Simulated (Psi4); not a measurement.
# MN15/6-311+G(d,p) (sweep point 6) run of Be2F2H2 ((HBe-mu-F)2)

What is the vertical ionisation energy of Be2F2H2 ((HBe-mu-F)2) at MN15/6-311+G** (sweep point 6)? The job is set up through a Python script.

The results are computed with Psi4 1.11.

## Step 1: The structure to begin with

The species is Be2F2H2 (6 atoms), typed as a singlet with charge 0. The shape comes from GFN2-xTB, which is rough for such elements, and wasn't checked as a minimum.

Bond lengths: Be1–F3 1.546 Å, F3–Be4 1.547 Å, Be1–F6 1.547 Å, Be4–F6 1.547 Å, Be1–H2 1.276 Å, Be4–H5 1.276 Å. Angles: Be1–F3–Be4 88.3°, F3–Be1–F6 91.7°, F3–Be4–F6 91.7°, Be1–F6–Be4 88.3°, H2–Be1–F3 134.1°, H2–Be1–F6 134.2°, F3–Be4–H5 134.1°, H5–Be4–F6 134.2°.

## Step 2: A single-point energy at MN15/6-311+G(d,p) (sweep point 6)

The input, calc.py:

```python
import psi4

psi4.set_memory('1600 MB')
psi4.set_num_threads(1)
psi4.core.set_output_file('output.dat', False)

m = psi4.geometry("""
0 1
Be     0.765320     0.271580    -0.708070
H      1.671180     0.592080    -1.547800
F     -0.490990    -0.628020    -0.771430
Be    -0.764440    -0.272490     0.708840
H     -1.671850    -0.593170     1.546870
F      0.490770     0.630020     0.771600
symmetry c1
""")

psi4.set_options({
    'basis': '6-311+G**',
    'puream': True,
    'scf_type': 'pk',
    'dft_radial_points': 99,
    'dft_spherical_points': 590,
})

E, wfn = psi4.energy('mn15', return_wfn=True)
print(f'mn15 energy: {E:.10f} Eh')
```

On the command line:

```bash
$ python calc.py
```

output.dat:

```text
=> Loading Basis Set <=

    Name: 6-311+G**
    Role: ORBITAL
    Keyword: BASIS

         ---------------------------------------------------------
                                   SCF
                              RKS Reference
                        1 Threads,   1525 MiB Core
         ---------------------------------------------------------

  ==> Geometry <==

    Molecular point group: c1
    Full point group: C1

    Geometry (in Angstrom), charge = 0, multiplicity = 1:

       Center              X                  Y                   Z               Mass
    ------------   -----------------  -----------------  -----------------  -----------------
         BE           0.765267002101     0.271085534776    -0.708229068533     9.012183065000
         H            1.671127002101     0.591585534776    -1.547959068533     1.007825032230
         F           -0.491042997899    -0.628514465224    -0.771589068533    18.998403162730
         BE          -0.764492997899    -0.272984465224     0.708680931467     9.012183065000
         H           -1.671902997899    -0.593664465224     1.546710931467     1.007825032230
         F            0.490717002101     0.629525534776     0.771440931467    18.998403162730

  Running in c1 symmetry.

[... 128 lines left out ...]
                        Total Energy        Delta E     RMS |[F,P]|
[... 2 lines left out ...]
   @RKS iter   1:  -230.31005224277686   -8.55934e-01   6.81447e-03 DIIS/ADIIS
[... 1 line left out ...]
   @RKS iter   3:  -230.45632821868725   -1.99949e-01   4.58673e-04 DIIS/ADIIS
[... 1 line left out ...]
   @RKS iter   5:  -230.45721353859045   -1.21428e-05   1.09732e-05 DIIS
[... 1 line left out ...]
   @RKS iter   7:  -230.45721396697314   -5.01552e-09   1.40503e-06 DIIS
[... 1 line left out ...]
  Energy and wave function converged.
[... 19 lines left out ...]
      15A      0.003649    16A      0.020972    17A      0.029183
      18A      0.039359    19A      0.051540    20A      0.056838
      21A      0.066325    22A      0.066697    23A      0.083020
[... 25 lines of this table left out ...]
      99A     63.529859   100A     63.543764

    Final Occupation by Irrep:
              A
    DOCC [    14 ]
    NA   [    14 ]
    NB   [    14 ]

  @RKS Final Energy:  -230.45721397240999

   => Energetics <=

    Nuclear Repulsion Energy =             84.4849289360082309
    One-Electron Energy =                -486.4165756329530836
    Two-Electron Energy =                 187.2531857797441148
    DFT Exchange-Correlation Energy =     -15.7787530552092239
    Empirical Dispersion Energy =           0.0000000000000000
    VV10 Nonlocal Energy =                  0.0000000000000000
    Total Energy =                       -230.4572139724099884

Computation Completed

Properties will be evaluated at   0.000000,   0.000000,   0.000000 [a0]

Properties computed using the SCF density matrix

 Multipole Moments:

 ------------------------------------------------------------------------------------
     Multipole            Electronic (a.u.)      Nuclear  (a.u.)        Total (a.u.)
 ------------------------------------------------------------------------------------

 L = 1.  Multiply by 2.5417464519 to convert [e a0] to [Debye]
 Dipole X            :          0.0025584           -0.0011602            0.0013983
 Dipole Y            :         -0.0011517           -0.0010866           -0.0022384
 Dipole Z            :          0.0030183           -0.0014625            0.0015559
 Magnitude           :                                                    0.0030637

 ------------------------------------------------------------------------------------

	total time  =         29 seconds =       0.48 minutes
```

On the terminal:

```text
mn15 energy: -230.4572139724 Eh
```

It took 30 s on 1 thread of AMD EPYC 7R43 (Zen 3), shared host; peak memory 0.75 GiB.

## Step 3: The doublet cation at the same level

The input, job.py:

```python
import psi4

psi4.set_memory('1600 MB')
psi4.set_num_threads(1)
psi4.core.set_output_file('be2f2h2.out', False)

geom = psi4.geometry("""
1 2
Be     0.765320     0.271580    -0.708070
H      1.671180     0.592080    -1.547800
F     -0.490990    -0.628020    -0.771430
Be    -0.764440    -0.272490     0.708840
H     -1.671850    -0.593170     1.546870
F      0.490770     0.630020     0.771600
units angstrom
symmetry c1
""")

psi4.set_options({
    'basis': '6-311+G**',
    'reference': 'uks',
    'puream': True,
    'scf_type': 'pk',
    'dft_radial_points': 99,
    'dft_spherical_points': 590,
    'maxiter': 150,
})

e_tot, wfn = psi4.energy('mn15', return_wfn=True)
print(f'mn15 energy: {e_tot:.10f} Eh')
for k, v in sorted(psi4.core.scalar_variables().items()):
    print(f'{k:45s} {v:18.10f}')
```

On the command line:

```bash
$ python job.py
```

be2f2h2.out, cut to the lines that bear on the results:

```text
[...]
  Running in c1 symmetry.
[...]
   @UKS iter   1:  -229.90475204069281   -4.50634e-01   6.48188e-03 DIIS/ADIIS
[...]
   @UKS iter   9:  -230.02442450388818   -6.85486e-09   5.03995e-07 DIIS
[...]
   @S^2 Observed:                7.568538448E-01
[...]
  @UKS Final Energy:  -230.02442450388818
   => Energetics <=
    Nuclear Repulsion Energy =             84.4849289360082309
    One-Electron Energy =                -479.7087140810856454
    Two-Electron Energy =                 180.7902973628179666
    DFT Exchange-Correlation Energy =     -15.5909367216287578
    Empirical Dispersion Energy =           0.0000000000000000
    VV10 Nonlocal Energy =                  0.0000000000000000
    Total Energy =                       -230.0244245038881843
[...]
 Multipole Moments:
 ------------------------------------------------------------------------------------
     Multipole            Electronic (a.u.)      Nuclear  (a.u.)        Total (a.u.)
 ------------------------------------------------------------------------------------
 L = 1.  Multiply by 2.5417464519 to convert [e a0] to [Debye]
 Dipole X            :          0.0034632           -0.0011602            0.0023030
 Dipole Y            :         -0.0028573           -0.0010866           -0.0039440
 Dipole Z            :          0.0018404           -0.0014625            0.0003779
 Magnitude           :                                                    0.0045828
[...]
```

On the terminal:

```text
mn15 energy: -230.0244245039 Eh
CURRENT ENERGY                                   -230.0244245039
CURRENT REFERENCE ENERGY                         -230.0244245039
DD SOLVATION ENERGY                                 0.0000000000
DFT FUNCTIONAL TOTAL ENERGY                      -230.0244245039
DFT TOTAL ENERGY                                 -230.0244245039
DFT VV10 ENERGY                                     0.0000000000
DFT XC ENERGY                                     -15.5909367216
GRID ELECTRONS ALPHA                               13.9999996152
GRID ELECTRONS BETA                                12.9999995976
GRID ELECTRONS TOTAL                               26.9999992128
NUCLEAR REPULSION ENERGY                           84.4849289360
ONE-ELECTRON ENERGY                              -479.7087140811
PCM POLARIZATION ENERGY                             0.0000000000
PE ENERGY                                           0.0000000000
SCF ITERATION ENERGY                             -230.0244245039
SCF ITERATIONS                                      9.0000000000
SCF TOTAL ENERGY                                 -230.0244245039
TWO-ELECTRON ENERGY                               180.7902973628
XC GRID RADIAL POINTS                              99.0000000000
XC GRID SPHERICAL POINTS                          590.0000000000
XC GRID TOTAL POINTS                           338485.0000000000
```

Run time: 49 s. Hardware: 1 thread of AMD EPYC 7R43 (Zen 3), shared host; peak memory 0.75 GiB.

## Step 4: Summary of results

Level: MN15/6-311+G** (sweep point 6).

```
                                          quantity          value
                     singlet Be2F2H2: total energy  -230.45721 Eh
                    singlet Be2F2H2: dipole moment         0.01 D
                      singlet Be2F2H2: HOMO energy       -9.74 eV
                      singlet Be2F2H2: LUMO energy        0.10 eV
                    singlet Be2F2H2: HOMO–LUMO gap        9.84 eV
                      doublet cation: total energy  -230.02442 Eh
doublet cation: HOMO energy (highest over α and β)      -15.75 eV
 doublet cation: LUMO energy (lowest over α and β)      -13.82 eV
                              doublet cation: ⟨S²⟩          0.757
vertical ionisation energy (to the doublet cation)      11.777 eV
```

In words: Removing an electron at fixed nuclei costs 11.78 eV (272 kcal/mol). The negative HOMO energy of the first species, 9.74 eV, lies 2.03 eV below that difference.
